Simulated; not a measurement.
# HfBr: a trial structure relaxed, part 2 of 3

Aim: relax HfBr from this start, nickel arsenide type (P6_3/mmc, No. 194), and see where it ends.

DFT PBE, scalar-relativistic, plane waves, PAW. Earlier steps stand in the parts before.

## Step 4: Relaxing again on a mesh for the new cell

input.yaml reads:

```yaml
crystal:
  lattice:
    - [4.641394673, 0.0, 0.0]
    - [-2.3206973365, 4.0195656958, 0.0]
    - [0.0, 0.0, 5.3891221241]
  atoms:
    - { symbol: Hf, position: [0.0, 0.0, 0.0] }
    - { symbol: Hf, position: [0.0, 0.0, 0.5] }
    - { symbol: Br, position: [0.3333333333, 0.6666666667, 0.25] }
    - { symbol: Br, position: [0.6666666667, 0.3333333333, 0.75] }
basis:
  ecutwfc: 420
kpoints:
  mp_grid: { grid: [12, 12, 10] }
hamiltonian:
  xc: pbe
scf:
  occupations: { method: gaussian, width: 0.1 }
output:
  forces: true
  stress: true
  eigenvalues: true
  write_density: true
  write_potential: true
  elf: true
  volumetric_format: npy
relax:
  adjacent_minimum: "off"
  f_tol: 0.01
  max_steps: 80
  cell: { stress_tol: 0.05 }
```

On the command line:

```bash
> dft run input.yaml --threads 1 --pin off --max-ram 2560MiB --backend cpu --events-out ev --progress --plain --runs-dir out
```

Standard output:

```text
Warning: RAYON_NUM_THREADS=1 ignored (pool sized by the plan → 1); use --threads N
Engine: dft, aarch64-unknown-linux-gnu
Pseudopotentials: kind: paw
Pseudopotential: Hf, paw, valence charge 26, recommended cutoff 420 eV (normal), Hf.paw
Pseudopotential: Br, paw, valence charge 7, recommended cutoff 420 eV (normal), Br.paw
Functional definition: PBE
  parameter kappa = 0.804
  parameter beta = 0.06672455060314922
  exchange = pbe_x(kappa = kappa, mu = beta*pi^2/3)
  correlation = pbe_c(beta = beta)
Crystal: 4 atoms, lattice volume = 100.542 Å³
Basis set: ecut = 420 eV, 1969 PW (Γ), exchange–correlation on 64×64×80 points (8 copies of the dense FFT grid, shifted against one another)
Bands: 40, of which v1, the nominal top of the filled ones, is band 33 counted from 1 (32 counted from 0)
Symmetry: 24 space group operations
Space group: P63/mmc (ITA 194), of the structure as read, at distance tolerance 4.6e-5 Å
k-points: 114 of 1440
Non-local potential: Hf, projectors of the file, l = 0: 3, l = 1: 2, l = 2: 2, l = 3: 3
Non-local potential: Br, projectors of the file, l = 0: 2, l = 1: 2, l = 2: 2
PAW form: soft (Blöchl's): semilocal exchange-correlation on the pseudo side does not see the compensation charge
PAW one-centre angular grid: Hf, 590 points (default); XC on 64 Gauss nodes
PAW one-centre angular grid: Br, 110 points (default); XC on 64 Gauss nodes
Initial density: superposition of atomic densities (neutral atoms: chi_scale 0, normalization atom), corrected by the library's trained network
Initial wavefunctions: pseudopotential atomic-orbital guess
Functional: x = pbe(κ = 0.804, μ = 0.2195149727645171), c = pbe(β = 0.06672455060314922)
SCF iter   1: F=—  HF=-37007.517634 eV  |F-HF|=—  |Δ(HF+E_count)|=         —  Δρ=1.12e-2  dr2=2.13e-1  ethr=1.77e-3  ⟨swp⟩=5.9  Hψ=15791  notcnv=0
preconditioner: auto → LDOS  [metal: Δε(μ)=0.011 eV  Ē_g=11.775 eV  σ=0.100 eV  W_gap=0.06  n_scr=22 (ndim 8)  ℏωp=26.2 eV  f_vac=0.033  D(μ)=4.06/eV (n_scr^D=22)  β→1.0]
SCF iter   2: F=—  HF=-37007.466222 eV  |F-HF|=—  |Δ(HF+E_count)|=   5.14e-2  Δρ=4.79e-3  dr2=1.35e-2  ethr=3.22e-4  ⟨swp⟩=2.0  Hψ=7790  notcnv=0  defer=112
SCF iter   3: F=—  HF=-37007.470260 eV  |F-HF|=—  |Δ(HF+E_count)|=   4.04e-3  Δρ=1.56e-3  dr2=4.40e-3  ethr=2.04e-5  ⟨swp⟩=2.0  Hψ=8262  notcnv=0  defer=112
SCF iter   4: F=—  HF=-37007.469877 eV  |F-HF|=—  |Δ(HF+E_count)|=   3.83e-4  Δρ=9.66e-4  dr2=9.65e-4  ethr=6.66e-6  ⟨swp⟩=2.0  Hψ=8244  notcnv=0  defer=112
SCF iter   5: F=—  HF=-37007.469093 eV  |F-HF|=—  |Δ(HF+E_count)|=   7.84e-4  Δρ=2.59e-4  dr2=1.09e-4  ethr=1.46e-6  ⟨swp⟩=2.0  Hψ=8173  notcnv=0  defer=112
SCF iter   6: F=—  HF=-37007.469061 eV  |F-HF|=—  |Δ(HF+E_count)|=   3.21e-5  Δρ=6.30e-5  dr2=5.39e-6  ethr=1.65e-7  ⟨swp⟩=2.0  Hψ=7095  notcnv=0  defer=112
SCF iter   7: F=—  HF=-37007.469024 eV  |F-HF|=—  |Δ(HF+E_count)|=   3.72e-5  Δρ=1.56e-5  dr2=2.94e-7  ethr=8.17e-9  ⟨swp⟩=2.0  Hψ=8279  notcnv=0  defer=111
SCF iter   8: F=-37007.469024 eV  HF=-37007.469024 eV  |F-HF|=2.68e-9  |Δ(HF+E_count)|=   6.60e-8  Δρ=3.18e-6  dr2=7.45e-9  ethr=1.52e-10  ⟨swp⟩=13.6  Hψ=36601  notcnv=0
SCF 1 converged in 8 iterations: F = -37007.469024 eV  dr2 = 7.45e-9
relax step   1: F+E_penalty+E_count = -37007.46902420 eV  Δ(F+E_penalty+E_count) = +0.000e0 eV  max|allowed force component| = 7.170e-17 eV/Å  Δτ_max = 0.0000 Å  P = -0.111 GPa  Ω = 100.542 Å³  (8 SCF iters, dr2 threshold 1.00e-7 eV, accepted)
Crystal: 4 atoms, lattice volume = 100.308 Å³
Basis set: ecut = 420 eV, 1955 PW (Γ), exchange–correlation on 64×64×80 points (8 copies of the dense FFT grid, shifted against one another)
Initial density: handed on by an earlier stage of this run
Initial wavefunctions: those handed on with the density
iter 1 solved again at ethr=1.69e-6 eV; its pass at ethr=3.10e-3 eV (dr2=1.12e-3 eV) is discarded
SCF iter   1: F=—  HF=-37007.469602 eV  |F-HF|=—  |Δ(HF+E_count)|=         —  Δρ=7.66e-4  dr2=1.22e-3  ethr=1.69e-6  ⟨swp⟩=2.1  Hψ=19586  notcnv=0
preconditioner: auto → LDOS  [metal: Δε(μ)=0.012 eV  Ē_g=11.735 eV  σ=0.100 eV  W_gap=0.07  n_scr=22 (ndim 8)  ℏωp=26.2 eV  f_vac=0.029  D(μ)=4.36/eV (n_scr^D=28)  β→1.0]
SCF iter   2: F=—  HF=-37007.469233 eV  |F-HF|=—  |Δ(HF+E_count)|=   3.69e-4  Δρ=4.18e-4  dr2=9.47e-5  ethr=1.69e-6  ⟨swp⟩=2.0  Hψ=8079  notcnv=0
SCF iter   3: F=—  HF=-37007.469223 eV  |F-HF|=—  |Δ(HF+E_count)|=   1.01e-5  Δρ=9.78e-5  dr2=1.81e-5  ethr=1.43e-7  ⟨swp⟩=2.0  Hψ=8314  notcnv=0
SCF iter   4: F=—  HF=-37007.469223 eV  |F-HF|=—  |Δ(HF+E_count)|=   1.46e-8  Δρ=4.13e-5  dr2=3.72e-6  ethr=2.75e-8  ⟨swp⟩=2.0  Hψ=7136  notcnv=0
SCF iter   5: F=-37007.469221 eV  HF=-37007.469221 eV  |F-HF|=1.75e-7  |Δ(HF+E_count)|=   1.73e-6  Δρ=1.38e-5  dr2=1.68e-7  ethr=4.39e-10  ⟨swp⟩=10.1  Hψ=41134  notcnv=0
SCF 2 converged in 5 iterations: F = -37007.469221 eV  dr2 = 1.68e-7
relax step   2: F+E_penalty+E_count = -37007.46922097 eV  Δ(F+E_penalty+E_count) = -1.968e-4 eV  max|allowed force component| = 9.830e-17 eV/Å  Δτ_max = 0.0000 Å  P = +0.133 GPa  Ω = 100.308 Å³  energy of the carried Pulay correction = +5.659e-5 eV  (5 SCF iters, dr2 threshold 2.90e-7 eV, accepted)
Crystal: 4 atoms, lattice volume = 100.463 Å³
Basis set: ecut = 420 eV, 1967 PW (Γ), exchange–correlation on 64×64×80 points (8 copies of the dense FFT grid, shifted against one another)
iter 1 solved again at ethr=3.76e-7 eV; its pass at ethr=3.10e-3 eV (dr2=2.48e-4 eV) is discarded
SCF iter   1: F=—  HF=-37007.469405 eV  |F-HF|=—  |Δ(HF+E_count)|=         —  Δρ=3.10e-4  dr2=2.50e-4  ethr=3.76e-7  ⟨swp⟩=2.0  Hψ=19514  notcnv=0
preconditioner: auto → LDOS  [metal: Δε(μ)=0.006 eV  Ē_g=11.730 eV  σ=0.100 eV  W_gap=0.04  n_scr=22 (ndim 8)  ℏωp=26.2 eV  f_vac=0.030  D(μ)=4.42/eV (n_scr^D=40)  β→1.0]
SCF iter   2: F=—  HF=-37007.469336 eV  |F-HF|=—  |Δ(HF+E_count)|=   6.89e-5  Δρ=1.66e-4  dr2=1.62e-5  ethr=3.76e-7  ⟨swp⟩=2.0  Hψ=6334  notcnv=0
SCF iter   3: F=—  HF=-37007.469301 eV  |F-HF|=—  |Δ(HF+E_count)|=   3.52e-5  Δρ=5.05e-5  dr2=5.38e-6  ethr=2.45e-8  ⟨swp⟩=2.0  Hψ=8361  notcnv=0
SCF iter   4: F=—  HF=-37007.469300 eV  |F-HF|=—  |Δ(HF+E_count)|=   1.61e-7  Δρ=3.06e-5  dr2=1.04e-6  ethr=8.15e-9  ⟨swp⟩=2.0  Hψ=8352  notcnv=0
SCF iter   5: F=-37007.469299 eV  HF=-37007.469299 eV  |F-HF|=3.42e-8  |Δ(HF+E_count)|=   9.11e-7  Δρ=6.67e-6  dr2=8.56e-8  ethr=2.22e-10  ⟨swp⟩=7.8  Hψ=36834  notcnv=0
SCF 3 converged in 5 iterations: F = -37007.469299 eV  dr2 = 8.56e-8
relax step   3: F+E_penalty+E_count = -37007.46929945 eV  Δ(F+E_penalty+E_count) = -7.847e-5 eV  max|allowed force component| = 1.850e-17 eV/Å  Δτ_max = 0.0000 Å  P = +0.025 GPa  Ω = 100.463 Å³  energy of the carried Pulay correction = +2.600e-5 eV  (5 SCF iters, dr2 threshold 1.46e-7 eV, accepted)
Basis set: ecut = 420 eV, 1967 PW (Γ), exchange–correlation on 64×64×72 points (8 copies of the dense FFT grid, shifted against one another)
Initial wavefunctions: pseudopotential atomic-orbital guess (no wavefunctions were taken with the density)
iter 1 solved again at ethr=4.72e-8 eV; its pass at ethr=3.10e-3 eV (dr2=3.12e-5 eV) is discarded
SCF iter   1: F=—  HF=-37007.469281 eV  |F-HF|=—  |Δ(HF+E_count)|=         —  Δρ=7.35e-6  dr2=8.90e-8  ethr=4.72e-8  ⟨swp⟩=4.4  Hψ=31696  notcnv=0
preconditioner: auto → LDOS  [metal: Δε(μ)=0.005 eV  Ē_g=11.731 eV  σ=0.100 eV  W_gap=0.03  n_scr=22 (ndim 8)  ℏωp=26.2 eV  f_vac=0.030  D(μ)=4.41/eV (n_scr^D=40)  β→1.0]
SCF iter   2: F=—  HF=-37007.469273 eV  |F-HF|=—  |Δ(HF+E_count)|=   7.62e-6  Δρ=3.84e-6  dr2=2.41e-8  ethr=1.35e-10  ⟨swp⟩=2.9  Hψ=9641  notcnv=0
SCF iter   3: F=—  HF=-37007.469273 eV  |F-HF|=—  |Δ(HF+E_count)|=  7.93e-10  Δρ=3.15e-6  dr2=6.59e-9  ethr=3.66e-11  ⟨swp⟩=2.3  Hψ=8484  notcnv=0
SCF iter   4: F=—  HF=-37007.469273 eV  |F-HF|=—  |Δ(HF+E_count)|=   9.84e-9  Δρ=5.20e-7  dr2=2.84e-10  ethr=9.99e-12  ⟨swp⟩=2.4  Hψ=8534  notcnv=0
SCF iter   5: F=-37007.469273 eV  HF=-37007.469273 eV  |F-HF|=2.18e-11  |Δ(HF+E_count)|=  2.91e-11  Δρ=9.17e-8  dr2=3.57e-12  ethr=1.00e-12  ⟨swp⟩=5.9  Hψ=28089  notcnv=0
SCF 4 converged in 5 iterations: F = -37007.469273 eV  dr2 = 3.57e-12
relax step   4: F+E_penalty+E_count = -37007.46927308 eV  Δ(F+E_penalty+E_count) = +2.636e-5 eV  max|allowed force component| = 1.850e-17 eV/Å  Δτ_max = 0.0000 Å  P = +0.025 GPa  Ω = 100.463 Å³  stress off target by 3.23e-2 GPa  SCF on the basis re-selected at this cell (its energy is not comparable with the rows above)  (5 SCF iters)
basis re-selected at this cell: Δ(F+E_penalty+E_count) = +2.636e-5 eV, ΔP = -0.000 GPa vs the last step (what re-selecting the basis moved, of the pressure what is left beyond the Pulay correction that the steps carried, after the strain that the cell walked since its last selection, with what the two solves' SCF thresholds leave and, on support functions, any second-order correction that the steps lacked; it is no measure of the basis error at this ecutwfc). The dense FFT grid was sized anew with the basis: this SCF ran on 32×32×36 points, the steps before it on 32×32×40, so part of this shift can come from that change (see relax.cell in the input reference). This SCF's stress stands 3.23e-2 GPa from its target on what of the cell is left free (relax.cell.stress_tol is 5.00e-2 GPa) and its largest allowed force component is 1.85e-17 eV/Å (relax.f_tol is 1.00e-2 eV/Å): within both
SCF converged after 5 iterations
Free energy (F): -37007.469273 eV
Harris-Foulkes:  -37007.469273 eV  (|F-HF|=2.18e-11)
Internal energy: -37007.447224 eV  (E = F + TS)
E sigma→0 (E₀):  -37007.458249 eV
Entropy (-TS):   -0.022049 eV (-5.512 meV/atom)
Fermi energy:    13.499551 eV
--- Per-component energies (eV) ---
  E_band       = -257.110499
  E_kinetic    = 1120.130624
  E_local      = -14278.678263  (includes V_loc(G=0)·N_el)
  E_nonlocal   = -2349.649062
  E_hartree    = 6581.386438
  E_xc         = -1127.413327
  E_vxc        = -738.052034  (∫ρ·V_xc dr)
  E_paw        = -18347.055815  (= ΣΔE_a)
  E_vpaw       = 2826.365316  (= ΣTr[D̂ρ^β])
  E_aug_tail   = -0.000003  (compensation charges beyond the density's cutoff)
  E_ewald      = -8606.167814
  E_smearing   = -0.022049  (= −TS)
  E_closure    = 0.000000  (closes the sum)
  Σ components = -37007.469273   (vs F -37007.469273, Δ=0.00e0)
--- Forces (eV/Å), atoms counted from 1 ---
  atom   1  Hf    -0.00000000    -0.00000000    -0.00000000
  atom   2  Hf     0.00000000    -0.00000000     0.00000000
  atom   3  Br    -0.00000000    -0.00000000    -0.00000000
  atom   4  Br     0.00000000     0.00000000     0.00000000
  max |Σ_I F_I| component: 2.31e-18 eV/Å
--- Stress (GPa, compression-positive) ---
        0.032323       0.000000       0.000000
        0.000000       0.032323       0.000000
        0.000000       0.000000       0.008871
  P = ⅓ Tr σ = 0.0245 GPa (0.245 kbar)
--- Band table (eV; the first three rows and the last of 114) ---
  k-point 0: bands = ["-49.4332", "-49.2885", "-18.6759", "-18.3261", "-18.3261", "-18.1103", "-18.1103", "-16.9593", "-4.9056", "-4.1830", "0.5517", "0.5580", "0.5585", "0.5630", "0.6264", "0.6264", "0.6611", "0.6611", "0.6629", "0.6753", "0.6753", "0.7708", "0.7708", "0.8164", "5.8707", "6.3245", "6.3245", "7.9353", "7.9353", "8.6966", "9.9068", "11.6700", "11.6700", "12.5362", "13.7354", "13.7354", "14.3922", "16.6062", "16.6062", "16.9958"]
  k-point 1: bands = ["-49.4297", "-49.2921", "-18.6379", "-18.3209", "-18.3209", "-18.1157", "-18.1157", "-17.0061", "-4.8885", "-4.2016", "0.5516", "0.5576", "0.5586", "0.5629", "0.6277", "0.6277", "0.6633", "0.6633", "0.6655", "0.6741", "0.6741", "0.7676", "0.7676", "0.8108", "5.9125", "6.3563", "6.3563", "7.8838", "7.8838", "8.5332", "10.0961", "11.7380", "11.7380", "12.7147", "13.7664", "13.7664", "14.4203", "16.5548", "16.5548", "16.6918"]
  k-point 2: bands = ["-49.4196", "-49.3025", "-18.5266", "-18.3059", "-18.3059", "-18.1313", "-18.1313", "-17.1403", "-4.8388", "-4.2553", "0.5516", "0.5565", "0.5589", "0.5625", "0.6314", "0.6314", "0.6698", "0.6698", "0.6707", "0.6707", "0.6733", "0.7586", "0.7586", "0.7954", "6.0368", "6.4500", "6.4500", "7.7397", "7.7397", "8.1606", "10.5918", "11.9387", "11.9387", "13.1892", "13.8276", "13.8276", "14.4592", "16.1587", "16.1587", "16.4072"]
  k-point 113: bands = ["-49.3612", "-49.3612", "-18.2305", "-18.2305", "-18.2273", "-18.2273", "-17.8595", "-17.8595", "-4.4481", "-4.4481", "0.5498", "0.5498", "0.5576", "0.5576", "0.6540", "0.6540", "0.6594", "0.6594", "0.7097", "0.7097", "0.7105", "0.7105", "0.7243", "0.7243", "6.1076", "6.1076", "6.5026", "6.5026", "7.8604", "7.8604", "13.7884", "13.7884", "14.1798", "14.1798", "14.3191", "14.3191", "14.8131", "14.8131", "15.2138", "15.2138"]
--- Relaxed structure (3 steps of the walk, 3 accepted, 1 SCFs on fresh bases) ---
  F+E_penalty+E_count = -37007.46927308 eV   max|allowed force component| = 1.850e-17 eV/Å   (the final SCF, on the basis selected at the relaxed cell)
  cell:  # Å, volume = 100.4634 Å³
    - [4.644765271511035, 0.0, -3.8447705667280745e-34]
    - [-2.3223826357555173, 4.0224847197442815, -1.1166655277368015e-19]
    - [-4.464162085546217e-34, -1.497138585650776e-19, 5.377117507725631]
  atoms:
    - { symbol: Hf, position: [1.0337692440372641e-34, -1.519924398561639e-35, 1.1633255027474886e-38] }
    - { symbol: Hf, position: [1.023150282955719e-34, -1.2037062152420224e-35, 0.5] }
    - { symbol: Br, position: [0.33333333333333337, 0.6666666666666667, 0.25] }
    - { symbol: Br, position: [0.6666666666666667, 0.33333333333333337, 0.7500000000000001] }
```

Wall time 1.7 min (1 thread of Arm Neoverse V2, shared host); peak memory 0.6 GiB.

Step by step:

| step | E - E(step 1) (eV/cell) | largest force component (eV/Å) | pressure (GPa) | volume (Å³) |
| --- | --- | --- | --- | --- |
| 1 | 0.0000 | 0.0000 | -0.11 | 100.54 |
| 2 | -0.0002 | 0.0000 | 0.13 | 100.31 |
| 3 | -0.0003 | 0.0000 | 0.02 | 100.46 |
| 4 | -0.0002 | 0.0000 | 0.02 | 100.46 |

Step 1 is the start. Step 4 repeats the geometry before it on a plane-wave basis chosen anew for that cell, so its energy need not be comparable with the rows above.

|  | before | after | change |
| --- | --- | --- | --- |
| a (Å) | 4.641 | 4.645 | +0.1 % |
| b (Å) | 4.641 | 4.645 | +0.1 % |
| c (Å) | 5.389 | 5.377 | -0.2 % |
| volume (Å³/atom) | 25.14 | 25.12 | -0.1 % |
| shortest distance (Å) | 2.695 | 2.689 | -0.2 % |
| space group (0.01 Å) | P6_3/mmc | P6_3/mmc | same |

The run keeps the 24 symmetry operations of the start, so it could not have lowered the symmetry.

Density in a lattice plane of the grid's cell (edges 4.64 and 5.38 Å, at 1.000 of the third edge), which holds Hf.

Ten even steps from '0' (0.06 e/Å³) to '9' (35.47 e/Å³):
```
75210000000000000125
22100000000000000012
00000000000000000000
00000000000000000000
00000000000000000000
00000000000000000000
00000000000000000000
22100000000000000012
75210000000000000125
97310000000000000137
75210000000000000125
22100000000000000012
00000000000000000000
00000000000000000000
00000000000000000000
00000000000000000000
00000000000000000000
22100000000000000012
75210000000000000125
97410000000000000147
```
Columns run along the first of these edges and rows up along the second, over one cell in 20 and 20 even steps from the bottom left corner. Atoms in the plane (fractional): Hf at (0.00, 0.00), Hf at (0.00, 0.50).

ELF in the same plane.

Values, 12 rows by 10 columns:
```
0.79 0.73 0.25 0.09 0.14 0.16 0.14 0.09 0.25 0.73
0.47 0.36 0.21 0.21 0.30 0.37 0.30 0.21 0.21 0.36
0.35 0.36 0.35 0.28 0.37 0.46 0.38 0.28 0.35 0.36
0.45 0.34 0.20 0.21 0.31 0.38 0.31 0.21 0.20 0.34
0.80 0.73 0.25 0.09 0.14 0.16 0.14 0.09 0.25 0.73
0.78 0.84 0.38 0.06 0.07 0.07 0.07 0.06 0.38 0.84
0.80 0.73 0.25 0.09 0.14 0.16 0.14 0.09 0.25 0.73
0.45 0.34 0.20 0.21 0.31 0.38 0.31 0.21 0.20 0.34
0.35 0.36 0.35 0.28 0.38 0.46 0.37 0.28 0.35 0.36
0.47 0.36 0.21 0.21 0.30 0.37 0.30 0.21 0.21 0.36
0.79 0.73 0.25 0.09 0.14 0.16 0.14 0.09 0.25 0.73
0.77 0.84 0.39 0.06 0.07 0.06 0.07 0.06 0.39 0.84
```
Columns run along the first of these edges and rows up along the second, over one cell in 10 and 12 even steps from the bottom left corner. Atoms in the plane (fractional): Hf at (0.00, 0.00), Hf at (0.00, 0.50).

Both are smooth fields of the valence electrons: close to the nuclei they are not physical.

Outside the cores ELF peaks at 0.88 in the shell around Br, 0.9 Å from Br; 0.57 between the atoms, 1.6 Å from Hf.

## Step 5: Changed: mp_grid.shift [0.5, 0.5, 0.5], occupations.method tetrahedron, chi_scale 0.1, width left out

input.yaml reads:

```yaml
crystal:
  lattice:
    - [4.6447652715, 0.0, 0.0]
    - [-2.3223826358, 4.0224847197, 0.0]
    - [0.0, 0.0, 5.3771175077]
  atoms:
    - { symbol: Hf, position: [0.0, 0.0, 0.0] }
    - { symbol: Hf, position: [0.0, 0.0, 0.5] }
    - { symbol: Br, position: [0.3333333333, 0.6666666667, 0.25] }
    - { symbol: Br, position: [0.6666666667, 0.3333333333, 0.75] }
basis:
  ecutwfc: 420
kpoints:
  mp_grid: { grid: [12, 12, 10], shift: [0.5, 0.5, 0.5] }
hamiltonian:
  xc: pbe
scf:
  occupations: { method: tetrahedron }
  initial_density: { chi_scale: 0.1 }
output:
  forces: true
  eigenvalues: true
  stress: true
```

On the command line:

```bash
> dft run input.yaml --threads 1 --pin off --max-ram 2560MiB --backend cpu --events-out ev --progress --plain --runs-dir out
```

Standard output (excerpt; [...] marks lines left out):

```text
Warning: output.forces, output.stress, relax.cell or npt_langevin: where a Kohn–Sham band that disperses or a degenerate level is filled in part under the method tetrahedron, the forces or the stress that this run publishes need not agree with its energy (scf.occupations.method in the [...]
Warning: crystal.symmetry: narrowed to the stabiliser of the k-point mesh — unitary ops 24 → 8; excluded 16 operations that carry a point of the 12×12×10 mesh (shift [0.5, 0.5, 0.5]) off the mesh (the run samples exactly the mesh kpoints.mp_grid names, as under crystal.symmetry.detect: [...]
Warning: RAYON_NUM_THREADS=1 ignored (pool sized by the plan → 1); use --threads N
[...]
Pseudopotentials: kind: paw
[...]
Free energy (F): -37007.458350 eV
[...]
E sigma→0 (E₀):  -37007.458350 eV
Entropy (-TS):   -0.000017 eV (-0.004 meV/atom)
Fermi energy:    13.508854 eV
[...]
--- Forces (eV/Å), atoms counted from 1 ---
  atom   1  Hf     0.00000000     0.00000000    -0.00000000
  atom   2  Hf    -0.00000000     0.00000000     0.00000000
  atom   3  Br     0.00057717    -0.00033323     0.00000000
  atom   4  Br    -0.00057717     0.00033323     0.00000000
[...]
--- Stress (GPa, compression-positive) ---
       -0.129510      -0.000276       0.000000
       -0.000276      -0.129829       0.000000
        0.000000       0.000000      -0.609964
  P = ⅓ Tr σ = -0.2898 GPa (-2.898 kbar)
--- Band table (eV; the first three rows and the last of 210) ---
[...]
```

It took 54 s on 1 thread of Arm Neoverse V2, shared host; peak memory 0.74 GiB.

```csv
run,ending,energy change,pressure (GPa),gap (eV),force (eV/Å),cycles,time
step 4,converged,0,0.0,0.00,0.00,-,1.7 min
variant,converged,0.0 meV/atom (σ→0),-0.3,0.00,0.00,11,54 s
```

Changing the k-point mesh, smearing and start moves the energy by 0.0 meV/atom (σ→0 values), and the pressure goes from 0.0 to -0.3 GPa. More than one kind of setting changed, and this run alone doesn't tell their shares apart.

## Step 6: Stability test: the unmoved cell on a coarse mesh

input.yaml reads:

```yaml
crystal:
  lattice:
    - [-4.6447652715, 0.0, 0.0]
    - [0.0, 0.0, -5.3771175077]
    - [0.0, -8.0449694395, 0.0]
  atoms:
    - { symbol: Hf, position: [0.5, 1.0, 0.5] }
    - { symbol: Hf, position: [1.0, 1.0, 0.0] }
    - { symbol: Hf, position: [0.5, 0.5, 0.5] }
    - { symbol: Hf, position: [1.0, 0.5, 0.0] }
    - { symbol: Br, position: [0.0, 0.75, 0.6666666667] }
    - { symbol: Br, position: [0.5, 0.75, 0.1666666667] }
    - { symbol: Br, position: [0.5, 0.25, 0.8333333333] }
    - { symbol: Br, position: [0.0, 0.25, 0.3333333333] }
basis:
  ecutwfc: 420
kpoints:
  mp_grid: { grid: [6, 4, 4] }
hamiltonian:
  xc: pbe
scf:
  occupations: { method: gaussian, width: 0.1 }
output:
  forces: true
  stress: true
  eigenvalues: true
```

On the command line:

```bash
> dft run input.yaml --threads 1 --pin off --max-ram 2560MiB --backend cpu --events-out ev --progress --plain --runs-dir out
```

Standard output (excerpt; [...] marks lines left out):

```text
Warning: RAYON_NUM_THREADS=1 ignored (pool sized by the plan → 1); use --threads N
[...]
Pseudopotentials: kind: paw
Pseudopotential: Hf, paw, valence charge 26, recommended cutoff 420 eV (normal), Hf.paw
Pseudopotential: Br, paw, valence charge 7, recommended cutoff 420 eV (normal), Br.paw
Functional definition: PBE
[...]
Crystal: 8 atoms, lattice volume = 200.927 Å³
[...]
  atom   5  Br     0.00000000     0.02459466    -0.00000000
  atom   6  Br     0.00000000     0.02459466    -0.00000000
  atom   7  Br    -0.00000000    -0.02459466     0.00000000
  atom   8  Br    -0.00000000    -0.02459466     0.00000000
[...]
--- Stress (GPa, compression-positive) ---
        0.063586      -0.000000       0.000000
       -0.000000       0.053784       0.000000
        0.000000       0.000000      -0.220436
  P = ⅓ Tr σ = -0.0344 GPa (-0.344 kbar)
--- Band table (eV; the first three rows and the last of 36) ---
[...]
```

It took 34 s on 1 thread of Arm Neoverse V2, shared host; peak memory 0.67 GiB.

The cell is 2 times the relaxed one, so that distortions of longer period can show.

(Continued in part 3 of 3.)
